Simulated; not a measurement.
# LaHg2H2: one candidate of a structure search

Aim: relax a trial structure of LaHg2H2 and see where it ends.

Computed with an electronic-structure code (DFT PBE, scalar-relativistic, plane waves, PAW, unless a step's input says otherwise).

### 1 The structure to begin with

Symmetry: P4/mmm, No. 123, tetragonal system. The conventional cell has a = 3.858 Å, b = 3.858 Å, c = 6.689 Å, α = 90.00°, β = 90.00°, γ = 90.00°. Around La (site symmetry 4/mmm) lie 4 H at 1.93 Å. Hg (site symmetry 4/mmm) has 4 H at 1.93 Å as nearest neighbours. Around Hg (site symmetry 4/mmm) lie 2 La at 3.34 Å. H (site symmetry mmm) has 2 La at 1.93 Å and 2 Hg at 1.93 Å as nearest neighbours.

Structure file:

```cif
data_structure
_symmetry_space_group_name_H-M 'P 1'
_symmetry_Int_Tables_number 1
_cell_length_a 3.8577
_cell_length_b 3.8577
_cell_length_c 6.6894
_cell_angle_alpha 90.000
_cell_angle_beta 90.000
_cell_angle_gamma 90.000
_cell_volume 99.55
loop_
_atom_site_label
_atom_site_type_symbol
_atom_site_fract_x
_atom_site_fract_y
_atom_site_fract_z
_atom_site_occupancy
La1 La 0.50000 0.50000 0.50000 1
Hg1 Hg 0.00000 0.00000 0.50000 1
Hg2 Hg 0.50000 0.50000 0.00000 1
H1 H 0.00000 0.50000 0.50000 1
H2 H 0.50000 0.00000 0.50000 1
```

Recipe of the guess: random cell by space group and Wyckoff sites (P4/mmm, No. 123). The dimensions are guesses.

### 2 A first look at the guess

The input, input.yaml:

```yaml
crystal:
  lattice:
    - [3.85774903, 0.0, 0.0]
    - [0.0, 3.85774903, 0.0]
    - [0.0, 0.0, 6.6894373]
  atoms:
    - { symbol: La, position: [0.5, 0.5, 0.5] }
    - { symbol: Hg, position: [0.0, 0.0, 0.5] }
    - { symbol: Hg, position: [0.5, 0.5, 0.0] }
    - { symbol: H, position: [0.0, 0.5, 0.5] }
    - { symbol: H, position: [0.5, 0.0, 0.5] }
basis:
  ecutwfc: 420
kpoints:
  mp_grid: { grid: [4, 4, 4] }
hamiltonian:
  xc: pbe
scf:
  occupations: { method: gaussian, width: 0.1 }
  lower_state_search: "off"
output:
  forces: true
  stress: true
  eigenvalues: true
```

Launch:

```
$ dft run input.yaml --threads 1 --pin off --max-ram 2048MiB --backend cpu --events-out ev --progress --plain --runs-dir out
```

What it wrote, shortened:

```text
Warning: RAYON_NUM_THREADS=1 ignored (pool sized by the plan → 1); use --threads N
[...]
Pseudopotentials: kind: paw
Pseudopotential: La, paw, valence charge 11, recommended cutoff 420 eV (normal), La.paw
Pseudopotential: Hg, paw, valence charge 20, recommended cutoff 420 eV (normal), Hg.paw
Pseudopotential: H, paw, valence charge 1, recommended cutoff 420 eV (normal), H.paw
Functional definition: PBE
[...]
Crystal: 5 atoms, lattice volume = 99.554 Å³
Basis set: ecut = 420 eV, 1983 PW (Γ), exchange–correlation on 54×54×90 points (8 copies of the dense FFT grid, shifted against one another)
Bands: 32, of which v1, the nominal top of the filled ones, is band 27 counted from 1 (26 counted from 0)
Symmetry: 16 space group operations
Space group: P4/mmm (ITA 123), of the structure as read, at distance tolerance 4.6e-5 Å
k-points: 18 of 64
[...]
SCF iter   1: F=—  HF=-33904.572199 eV  |F-HF|=—  |Δ(HF+E_count)|=         —  Δρ=6.25e-3  dr2=4.55e-2  ethr=1.77e-3  ⟨swp⟩=5.6  Hψ=2295  notcnv=0
[...]
SCF iter   8: F=-33904.563004 eV  HF=-33904.563004 eV  |F-HF|=1.38e-9  |Δ(HF+E_count)|=   4.04e-8  Δρ=4.88e-6  dr2=2.01e-8  ethr=1.89e-10  ⟨swp⟩=10.3  Hψ=3052  notcnv=0
[...]
SCF converged after 8 iterations
Free energy (F): -33904.563004 eV
[...]
E sigma→0 (E₀):  -33904.553573 eV
Entropy (-TS):   -0.018862 eV (-3.772 meV/atom)
Fermi energy:    10.571069 eV
[...]
--- Forces (eV/Å), atoms counted from 1 ---
  atom   1  La     0.00000000    -0.00000000     0.00000000
  atom   2  Hg    -0.00000000     0.00000000     0.00000000
  atom   3  Hg     0.00000000     0.00000000     0.00000000
  atom   4  H      0.00000000     0.00000000     0.00000000
  atom   5  H     -0.00000000     0.00000000     0.00000000
[...]
--- Stress (GPa, compression-positive) ---
       44.861819       0.000000       0.000000
        0.000000      44.861819       0.000000
        0.000000       0.000000       0.403702
  P = ⅓ Tr σ = 30.0424 GPa (300.424 kbar)
--- Band table (eV; the first three rows and the last of 18) ---
[...]
```

Run time: 4.2 s. Hardware: 1 thread of Arm Neoverse V1, shared host; peak memory 0.37 GiB.

Read-out: pressure 30.0 GPa, largest force 0.00 eV/Å, gap on this mesh none (metal). A cheap, loose relaxation comes first.

### 3 Rough relaxation on the coarse mesh

Changes to input.yaml since step 2:

```diff
@@ -24 +24,6 @@
   eigenvalues: true
+relax:
+  adjacent_minimum: "off"
+  f_tol: 0.04
+  max_steps: 70
+  cell: { stress_tol: 0.4 }
```

Launch:

```
$ dft run input.yaml --threads 1 --pin off --max-ram 2048MiB --backend cpu --events-out ev --progress --plain --runs-dir out
```

What it wrote:

```text
Warning: RAYON_NUM_THREADS=1 ignored (pool sized by the plan → 1); use --threads N
Engine: dft, aarch64-unknown-linux-gnu
[... 5 set-up lines as earlier in the session ...]
  parameter kappa = 0.804
  parameter beta = 0.06672455060314922
  exchange = pbe_x(kappa = kappa, mu = beta*pi^2/3)
  correlation = pbe_c(beta = beta)
Crystal: 5 atoms, lattice volume = 99.554 Å³
Basis set: ecut = 420 eV, 1983 PW (Γ), exchange–correlation on 54×54×90 points (8 copies of the dense FFT grid, shifted against one another)
Bands: 32, of which v1, the nominal top of the filled ones, is band 27 counted from 1 (26 counted from 0)
[... 2 set-up lines as earlier in the session ...]
k-points: 18 of 64
Non-local potential: La, projectors of the file, l = 0: 3, l = 1: 2, l = 2: 2, l = 3: 3
Non-local potential: Hg, projectors of the file, l = 0: 3, l = 1: 2, l = 2: 2, l = 3: 1
Non-local potential: H, projectors of the file, l = 0: 2, l = 1: 1
PAW form: soft (Blöchl's): semilocal exchange-correlation on the pseudo side does not see the compensation charge
PAW one-centre angular grid: La, 590 points (default); XC on 64 Gauss nodes
PAW one-centre angular grid: Hg, 590 points (default); XC on 64 Gauss nodes
PAW one-centre angular grid: H, 110 points (default); XC on 64 Gauss nodes
Initial density: superposition of atomic densities (neutral atoms: chi_scale 0, normalization atom), corrected by the library's trained network
Initial wavefunctions: pseudopotential atomic-orbital guess
Functional: x = pbe(κ = 0.804, μ = 0.2195149727645171), c = pbe(β = 0.06672455060314922)
SCF iter   1: F=—  HF=-33904.572199 eV  |F-HF|=—  |Δ(HF+E_count)|=         —  Δρ=6.25e-3  dr2=4.55e-2  ethr=1.77e-3  ⟨swp⟩=5.6  Hψ=2295  notcnv=0
preconditioner: auto → LDOS  [metal: Δε(μ)=0.027 eV  Ē_g=10.116 eV  σ=0.100 eV  W_gap=0.15  n_scr=20 (ndim 8)  ℏωp=22.0 eV  f_vac=0.072  D(μ)=3.83/eV (n_scr^D=36)  β→1.0]
SCF iter   2: F=—  HF=-33904.569458 eV  |F-HF|=—  |Δ(HF+E_count)|=   2.74e-3  Δρ=5.35e-3  dr2=2.44e-2  ethr=8.58e-5  ⟨swp⟩=2.2  Hψ=1272  notcnv=0  defer=22
SCF iter   3: F=—  HF=-33904.563934 eV  |F-HF|=—  |Δ(HF+E_count)|=   5.52e-3  Δρ=1.76e-3  dr2=4.41e-3  ethr=4.60e-5  ⟨swp⟩=2.0  Hψ=996  notcnv=0  defer=22
SCF iter   4: F=—  HF=-33904.563127 eV  |F-HF|=—  |Δ(HF+E_count)|=   8.07e-4  Δρ=7.28e-4  dr2=8.70e-4  ethr=8.31e-6  ⟨swp⟩=2.1  Hψ=1031  notcnv=0  defer=20
SCF iter   5: F=—  HF=-33904.563008 eV  |F-HF|=—  |Δ(HF+E_count)|=   1.19e-4  Δρ=1.90e-4  dr2=4.93e-5  ethr=1.64e-6  ⟨swp⟩=2.0  Hψ=992  notcnv=0  defer=20
SCF iter   6: F=—  HF=-33904.563003 eV  |F-HF|=—  |Δ(HF+E_count)|=   4.82e-6  Δρ=4.45e-5  dr2=1.35e-6  ethr=9.30e-8  ⟨swp⟩=2.0  Hψ=927  notcnv=0  defer=20
SCF iter   7: F=—  HF=-33904.563004 eV  |F-HF|=—  |Δ(HF+E_count)|=   9.63e-7  Δρ=2.13e-5  dr2=4.20e-7  ethr=2.55e-9  ⟨swp⟩=2.0  Hψ=1026  notcnv=0  defer=20
SCF iter   8: F=-33904.563004 eV  HF=-33904.563004 eV  |F-HF|=1.40e-9  |Δ(HF+E_count)|=   4.01e-8  Δρ=4.88e-6  dr2=2.01e-8  ethr=1.89e-10  ⟨swp⟩=10.3  Hψ=3048  notcnv=0
SCF 1 converged in 8 iterations: F = -33904.563004 eV  dr2 = 2.01e-8
relax step   1: F+E_penalty+E_count = -33904.56300375 eV  Δ(F+E_penalty+E_count) = +0.000e0 eV  max|allowed force component| = 4.102e-29 eV/Å  Δτ_max = 0.0000 Å  P = +30.042 GPa  Ω = 99.554 Å³  (8 SCF iters, dr2 threshold 1.00e-7 eV, accepted)
Crystal: 5 atoms, lattice volume = 109.514 Å³
Basis set: ecut = 420 eV, 2135 PW (Γ), exchange–correlation on 54×54×90 points (8 copies of the dense FFT grid, shifted against one another)
Initial density: handed on by an earlier stage of this run
Initial wavefunctions: those handed on with the density
iter 1 solved again at ethr=9.62e-4 eV; its pass at ethr=3.10e-3 eV (dr2=5.10e-1 eV) is discarded
SCF iter   1: F=—  HF=-33906.820727 eV  |F-HF|=—  |Δ(HF+E_count)|=         —  Δρ=1.33e-2  dr2=5.10e-1  ethr=9.62e-4  ⟨swp⟩=1.1  Hψ=3613  notcnv=0
preconditioner: auto → LDOS  [insulator: Δε(μ)=0.134 eV  Ē_g=10.115 eV  σ=0.100 eV  W_gap=0.65  n_scr=28 (ndim 8)  ℏωp=21.0 eV  f_vac=0.101  D(μ)=1.76/eV (n_scr^D=6)  ε∞_Penn≈5.3  β→1.0]
SCF iter   2: F=—  HF=-33906.706896 eV  |F-HF|=—  |Δ(HF+E_count)|=   1.14e-1  Δρ=1.12e-2  dr2=1.36e-1  ethr=9.62e-4  ⟨swp⟩=4.4  Hψ=1324  notcnv=0  defer=5
SCF iter   3: F=—  HF=-33906.672326 eV  |F-HF|=—  |Δ(HF+E_count)|=   3.46e-2  Δρ=4.07e-3  dr2=2.07e-2  ethr=2.57e-4  ⟨swp⟩=2.4  Hψ=1246  notcnv=0  defer=21
SCF iter   4: F=—  HF=-33906.666069 eV  |F-HF|=—  |Δ(HF+E_count)|=   6.26e-3  Δρ=7.96e-4  dr2=1.21e-3  ethr=3.90e-5  ⟨swp⟩=2.1  Hψ=1015  notcnv=0  defer=21
SCF iter   5: F=—  HF=-33906.665981 eV  |F-HF|=—  |Δ(HF+E_count)|=   8.70e-5  Δρ=2.65e-4  dr2=1.30e-4  ethr=2.29e-6  ⟨swp⟩=2.1  Hψ=881  notcnv=0  defer=21
SCF iter   6: F=—  HF=-33906.665872 eV  |F-HF|=—  |Δ(HF+E_count)|=   1.09e-4  Δρ=9.80e-5  dr2=1.34e-5  ethr=2.45e-7  ⟨swp⟩=2.1  Hψ=932  notcnv=0  defer=21
SCF iter   7: F=—  HF=-33906.665873 eV  |F-HF|=—  |Δ(HF+E_count)|=   6.94e-7  Δρ=5.38e-5  dr2=3.34e-6  ethr=2.53e-8  ⟨swp⟩=2.0  Hψ=1002  notcnv=0  defer=21
SCF iter   8: F=-33906.665872 eV  HF=-33906.665872 eV  |F-HF|=1.30e-7  |Δ(HF+E_count)|=   7.68e-7  Δρ=1.29e-5  dr2=3.71e-7  ethr=9.43e-10  ⟨swp⟩=9.8  Hψ=3299  notcnv=0
SCF 2 converged in 8 iterations: F = -33906.665872 eV  dr2 = 3.71e-7
relax step   2: F+E_penalty+E_count = -33906.66587227 eV  Δ(F+E_penalty+E_count) = -2.103e0 eV  max|allowed force component| = 3.353e-31 eV/Å  Δτ_max = 0.0000 Å  P = +16.450 GPa  Ω = 109.514 Å³  energy of the carried Pulay correction = -4.862e-3 eV  (8 SCF iters, dr2 threshold 5.00e-7 eV, accepted)
Crystal: 5 atoms, lattice volume = 119.919 Å³
Basis set: ecut = 420 eV, 2303 PW (Γ), exchange–correlation on 54×54×90 points (8 copies of the dense FFT grid, shifted against one another)
iter 1 solved again at ethr=7.69e-4 eV; its pass at ethr=3.10e-3 eV (dr2=4.08e-1 eV) is discarded
SCF iter   1: F=—  HF=-33907.927253 eV  |F-HF|=—  |Δ(HF+E_count)|=         —  Δρ=1.13e-2  dr2=4.08e-1  ethr=7.69e-4  ⟨swp⟩=1.2  Hψ=3724  notcnv=0
preconditioner: auto → LDOS  [metal: Δε(μ)=0.071 eV  Ē_g=9.760 eV  σ=0.100 eV  W_gap=0.37  n_scr=28 (ndim 8)  ℏωp=20.1 eV  f_vac=0.129  D(μ)=3.10/eV (n_scr^D=20)  β→1.0]
SCF iter   2: F=—  HF=-33907.835276 eV  |F-HF|=—  |Δ(HF+E_count)|=   9.20e-2  Δρ=9.77e-3  dr2=1.07e-1  ethr=7.69e-4  ⟨swp⟩=4.3  Hψ=1190  notcnv=0  defer=1
SCF iter   3: F=—  HF=-33907.815408 eV  |F-HF|=—  |Δ(HF+E_count)|=   1.99e-2  Δρ=4.51e-3  dr2=2.91e-2  ethr=2.02e-4  ⟨swp⟩=2.1  Hψ=1231  notcnv=0  defer=5
SCF iter   4: F=—  HF=-33907.807294 eV  |F-HF|=—  |Δ(HF+E_count)|=   8.11e-3  Δρ=9.47e-4  dr2=2.78e-3  ethr=5.49e-5  ⟨swp⟩=2.3  Hψ=1054  notcnv=0  defer=4
SCF iter   5: F=—  HF=-33907.806908 eV  |F-HF|=—  |Δ(HF+E_count)|=   3.86e-4  Δρ=3.89e-4  dr2=3.00e-4  ethr=5.24e-6  ⟨swp⟩=2.0  Hψ=1009  notcnv=0  defer=4
SCF iter   6: F=—  HF=-33907.806770 eV  |F-HF|=—  |Δ(HF+E_count)|=   1.37e-4  Δρ=1.26e-4  dr2=2.30e-5  ethr=5.67e-7  ⟨swp⟩=2.0  Hψ=1006  notcnv=0  defer=4
SCF iter   7: F=—  HF=-33907.806769 eV  |F-HF|=—  |Δ(HF+E_count)|=   1.91e-6  Δρ=3.25e-5  dr2=1.33e-6  ethr=4.33e-8  ⟨swp⟩=2.1  Hψ=1028  notcnv=0  defer=4
SCF iter   8: F=-33907.806769 eV  HF=-33907.806769 eV  |F-HF|=2.50e-8  |Δ(HF+E_count)|=   3.44e-7  Δρ=7.86e-6  dr2=1.13e-7  ethr=9.43e-10  ⟨swp⟩=10.2  Hψ=3204  notcnv=0
the search or the solves at the SCF's close seem to have found levels that the self-consistency loop had missed (the run counts 1). By its estimate they hold under 1e-12 electrons; where the run keeps them, the occupations were computed again with them
SCF 3 converged in 8 iterations: F = -33907.806769 eV  dr2 = 1.13e-7
relax step   3: F+E_penalty+E_count = -33907.80676894 eV  Δ(F+E_penalty+E_count) = -1.141e0 eV  max|allowed force component| = 6.805e-28 eV/Å  Δτ_max = 0.0000 Å  P = +7.591 GPa  Ω = 119.919 Å³  energy of the carried Pulay correction = -9.478e-3 eV  (8 SCF iters, dr2 threshold 5.00e-7 eV, accepted)
[... 15 lines left out ...]
relax step   4: F+E_penalty+E_count = -33908.26874041 eV  Δ(F+E_penalty+E_count) = -4.620e-1 eV  max|allowed force component| = 1.087e-29 eV/Å  Δτ_max = 0.0000 Å  P = +2.238 GPa  Ω = 130.143 Å³  energy of the carried Pulay correction = -1.362e-2 eV  (10 SCF iters, dr2 threshold 5.00e-7 eV, accepted)
[... 14 lines left out ...]
relax step   5: F+E_penalty+E_count = -33908.36293336 eV  Δ(F+E_penalty+E_count) = -9.419e-2 eV  max|allowed force component| = 2.994e-29 eV/Å  Δτ_max = 0.0000 Å  P = +0.621 GPa  Ω = 132.512 Å³  energy of the carried Pulay correction = -1.457e-2 eV  (9 SCF iters, dr2 threshold 5.00e-7 eV, accepted)
[... 14 lines left out ...]
relax step   6: F+E_penalty+E_count = -33908.36894737 eV  Δ(F+E_penalty+E_count) = -6.014e-3 eV  max|allowed force component| = 3.708e-30 eV/Å  Δτ_max = 0.0000 Å  P = -0.122 GPa  Ω = 134.208 Å³  energy of the carried Pulay correction = -1.522e-2 eV  (9 SCF iters, dr2 threshold 5.00e-7 eV, accepted)
[... 15 lines left out ...]
relax step   7: F+E_penalty+E_count = -33908.48421547 eV  Δ(F+E_penalty+E_count) = -1.153e-1 eV  max|allowed force component| = 1.874e-30 eV/Å  Δτ_max = 0.0000 Å  P = +1.259 GPa  Ω = 134.208 Å³  stress off target by 1.74e0 GPa  SCF on the basis re-selected at this cell (its energy is not comparable with the rows above)  (10 SCF iters)
[... 15 lines left out ...]
relax step   8: F+E_penalty+E_count = -33908.51544072 eV  Δ(F+E_penalty+E_count) = -3.123e-2 eV  max|allowed force component| = 1.179e-28 eV/Å  Δτ_max = 0.0000 Å  P = +0.406 GPa  Ω = 139.446 Å³  energy of the carried Pulay correction = -1.632e-3 eV  (9 SCF iters, dr2 threshold 5.00e-7 eV, accepted)
[... 13 lines left out ...]
relax step   9: F+E_penalty+E_count = -33908.51918155 eV  Δ(F+E_penalty+E_count) = -3.741e-3 eV  max|allowed force component| = 1.046e-29 eV/Å  Δτ_max = 0.0000 Å  P = +0.042 GPa  Ω = 142.041 Å³  energy of the carried Pulay correction = -2.521e-3 eV  (8 SCF iters, dr2 threshold 5.00e-7 eV, accepted)
iter 1 solved again at ethr=1.00e-7 eV; its pass at ethr=3.10e-3 eV (dr2=5.31e-5 eV) is discarded
SCF iter   1: F=—  HF=-33908.517228 eV  |F-HF|=—  |Δ(HF+E_count)|=         —  Δρ=2.76e-4  dr2=2.20e-5  ethr=1.00e-7  ⟨swp⟩=4.5  Hψ=4017  notcnv=0
preconditioner: auto → LDOS  [metal: Δε(μ)=0.031 eV  Ē_g=8.978 eV  σ=0.100 eV  W_gap=0.17  n_scr=28 (ndim 8)  ℏωp=18.4 eV  f_vac=0.189  D(μ)=7.69/eV (n_scr^D=66)  β→1.0]
SCF iter   2: F=—  HF=-33908.521476 eV  |F-HF|=—  |Δ(HF+E_count)|=   4.25e-3  Δρ=6.48e-5  dr2=1.16e-5  ethr=4.15e-8  ⟨swp⟩=2.8  Hψ=858  notcnv=0
SCF iter   3: F=—  HF=-33908.521460 eV  |F-HF|=—  |Δ(HF+E_count)|=   1.63e-5  Δρ=2.44e-5  dr2=1.03e-6  ethr=2.20e-8  ⟨swp⟩=2.0  Hψ=738  notcnv=0
SCF iter   4: F=—  HF=-33908.521478 eV  |F-HF|=—  |Δ(HF+E_count)|=   1.77e-5  Δρ=1.40e-5  dr2=6.65e-7  ethr=1.94e-9  ⟨swp⟩=2.3  Hψ=911  notcnv=0
SCF iter   5: F=—  HF=-33908.521480 eV  |F-HF|=—  |Δ(HF+E_count)|=   2.46e-6  Δρ=7.10e-6  dr2=1.26e-7  ethr=1.26e-9  ⟨swp⟩=2.0  Hψ=793  notcnv=0
SCF iter   6: F=—  HF=-33908.521480 eV  |F-HF|=—  |Δ(HF+E_count)|=   9.84e-9  Δρ=5.05e-6  dr2=5.87e-8  ethr=2.38e-10  ⟨swp⟩=2.1  Hψ=957  notcnv=0
SCF iter   7: F=—  HF=-33908.521480 eV  |F-HF|=—  |Δ(HF+E_count)|=   9.84e-9  Δρ=2.09e-6  dr2=1.40e-8  ethr=1.11e-10  ⟨swp⟩=2.0  Hψ=800  notcnv=0
SCF iter   8: F=-33908.521480 eV  HF=-33908.521480 eV  |F-HF|=9.17e-10  |Δ(HF+E_count)|=  8.37e-10  Δρ=1.15e-6  dr2=2.68e-9  ethr=6.04e-12  ⟨swp⟩=4.1  Hψ=2506  notcnv=0
SCF 10 converged in 8 iterations: F = -33908.521480 eV  dr2 = 2.68e-9
relax step  10: F+E_penalty+E_count = -33908.52148003 eV  Δ(F+E_penalty+E_count) = -2.298e-3 eV  max|allowed force component| = 9.723e-30 eV/Å  Δτ_max = 0.0000 Å  P = +0.031 GPa  Ω = 142.041 Å³  stress off target by 4.94e-2 GPa  SCF on the basis re-selected at this cell (its energy is not comparable with the rows above)  (8 SCF iters)
basis re-selected at this cell: Δ(F+E_penalty+E_count) = -2.298e-3 eV, ΔP = -0.010 GPa vs the last step (what re-selecting the basis moved, of the pressure what is left beyond the Pulay correction that the steps carried, after the strain that the cell walked since its last selection, with what the two solves' SCF thresholds leave and, on support functions, any second-order correction that the steps lacked; it is no measure of the basis error at this ecutwfc). This SCF's stress stands 4.94e-2 GPa from its target on what of the cell is left free (relax.cell.stress_tol is 4.00e-1 GPa) and its largest allowed force component is 9.72e-30 eV/Å (relax.f_tol is 4.00e-2 eV/Å): within both
SCF converged after 8 iterations
Free energy (F): -33908.521480 eV
Harris-Foulkes:  -33908.521480 eV  (|F-HF|=9.17e-10)
Internal energy: -33908.483034 eV  (E = F + TS)
E sigma→0 (E₀):  -33908.502257 eV
Entropy (-TS):   -0.038446 eV (-7.689 meV/atom)
Fermi energy:    6.752790 eV
--- Per-component energies (eV) ---
  E_band       = -1200.075190
  E_kinetic    = 1426.659633
  E_local      = -8048.001933  (includes V_loc(G=0)·N_el)
  E_nonlocal   = 244.193012
  E_hartree    = 3411.727672
  E_xc         = -596.569442
  E_vxc        = -692.952193  (∫ρ·V_xc dr)
  E_paw        = -25309.071126  (= ΣΔE_a)
  E_vpaw       = -953.427157  (= ΣTr[D̂ρ^β])
  E_aug_tail   = -0.000420  (compensation charges beyond the density's cutoff)
  E_ewald      = -5037.420430
  E_smearing   = -0.038446  (= −TS)
  E_closure    = 0.000000  (closes the sum)
  Σ components = -33908.521480   (vs F -33908.521480, Δ=0.00e0)
--- Forces (eV/Å), atoms counted from 1 ---
  atom   1  La     0.00000000    -0.00000000     0.00000000
  atom   2  Hg     0.00000000    -0.00000000     0.00000000
  atom   3  Hg     0.00000000    -0.00000000     0.00000000
  atom   4  H      0.00000000     0.00000000     0.00000000
  atom   5  H     -0.00000000     0.00000000     0.00000000
  max |Σ_I F_I| component: 1.45e-29 eV/Å
--- Stress (GPa, compression-positive) ---
        0.049418       0.000000       0.000000
        0.000000       0.049418       0.000000
        0.000000       0.000000      -0.004928
  P = ⅓ Tr σ = 0.0313 GPa (0.313 kbar)
--- Band table (eV; the first three rows and the last of 18) ---
  k-point 0: bands = ["-108.3494", "-108.2311", "-56.8000", "-56.8000", "-56.7676", "-56.7597", "-56.6279", "-56.6279", "-26.2991", "-10.1504", "-9.9837", "-9.9837", "-1.1448", "-1.0440", "-0.5217", "-0.4300", "-0.2352", "-0.2352", "-0.0841", "-0.0841", "0.0040", "0.0845", "0.4734", "2.3918", "3.7827", "7.1405", "8.1871", "8.1871", "8.2733", "8.4065", "8.4065", "8.4263"]
  k-point 1: bands = ["-108.3494", "-108.2311", "-56.8000", "-56.8000", "-56.7676", "-56.7597", "-56.6279", "-56.6279", "-26.2987", "-10.1695", "-9.9841", "-9.9841", "-1.1433", "-1.0397", "-0.5209", "-0.3174", "-0.2104", "-0.2104", "-0.0991", "-0.0991", "0.0025", "0.0836", "0.5291", "2.4434", "3.7809", "6.8488", "8.0540", "8.1912", "8.1912", "8.4079", "8.4079", "8.4254"]
  k-point 2: bands = ["-108.3494", "-108.2311", "-56.8000", "-56.8000", "-56.7676", "-56.7597", "-56.6279", "-56.6279", "-26.2984", "-10.1885", "-9.9846", "-9.9846", "-1.1417", "-1.0354", "-0.5201", "-0.2097", "-0.1728", "-0.1728", "-0.1269", "-0.1269", "0.0010", "0.0828", "0.5890", "2.5346", "3.7792", "6.4231", "7.9125", "8.1972", "8.1972", "8.4148", "8.4148", "8.4245"]
  k-point 17: bands = ["-108.3494", "-108.2311", "-56.8000", "-56.8000", "-56.7676", "-56.7597", "-56.6279", "-56.6279", "-26.2848", "-10.1855", "-10.1855", "-10.1687", "-0.4774", "-0.2516", "-0.2380", "-0.2276", "-0.2276", "-0.1822", "-0.1543", "-0.1543", "0.0283", "0.1135", "2.1788", "3.4917", "3.4917", "3.5496", "6.9108", "6.9724", "6.9724", "8.1263", "8.4991", "8.4991"]
--- Relaxed structure (8 steps of the walk, 8 accepted, 2 SCFs on fresh bases) ---
  F+E_penalty+E_count = -33908.52148003 eV   max|allowed force component| = 9.723e-30 eV/Å   (the final SCF, on the basis selected at the relaxed cell)
  cell:  # Å, volume = 142.0412 Å³
    - [4.679879282968064, -3.206160621317255e-33, 0.0]
    - [-3.206160621317255e-33, 4.679879282968064, 0.0]
    - [0.0, 0.0, 6.485522373122109]
  atoms:
    - { symbol: La, position: [0.5, 0.5, 0.5] }
    - { symbol: Hg, position: [1.8682361671889805e-33, 1.837778583655924e-34, 0.5] }
    - { symbol: Hg, position: [0.5, 0.5, 0.0] }
    - { symbol: H, position: [-3.393901611237722e-34, 0.5, 0.5] }
    - { symbol: H, position: [0.5, 3.0901850578468374e-35, 0.5] }
```

It took 54 s on 1 thread of Arm Neoverse V1, shared host; peak memory 0.42 GiB.

Relaxation path:

```csv
step,E - E(step 1) (eV/cell),largest force component (eV/Å),pressure (GPa),volume (Å³)
1,0.0000,0.0000,30.04,99.55
2,-2.1029,0.0000,16.45,109.51
3,-3.2438,0.0000,7.59,119.92
4,-3.7057,0.0000,2.24,130.14
5,-3.7999,0.0000,0.62,132.51
6,-3.8059,0.0000,-0.12,134.21
7,-3.9212,0.0000,1.26,134.21
8,-3.9524,0.0000,0.41,139.45
9,-3.9562,0.0000,0.04,142.04
10,-3.9585,0.0000,0.03,142.04
```

Step 1 is the start. Steps 7, 10 each repeat the geometry before them on a plane-wave basis chosen anew, so the energy can jump there without any move.

|  | before | after | change |
| --- | --- | --- | --- |
| a (Å) | 3.858 | 4.680 | +21.3 % |
| b (Å) | 3.858 | 4.680 | +21.3 % |
| c (Å) | 6.689 | 6.486 | -3.0 % |
| volume (Å³/atom) | 19.91 | 28.41 | +42.7 % |
| shortest distance (Å) | 1.929 | 2.340 | +21.3 % |
| space group (0.01 Å) | P4/mmm | P4/mmm | same |

Forces and stress were held to the start's 16 operations: a distortion of lower symmetry was not tested.

(Part 1 of 2 ends here.)
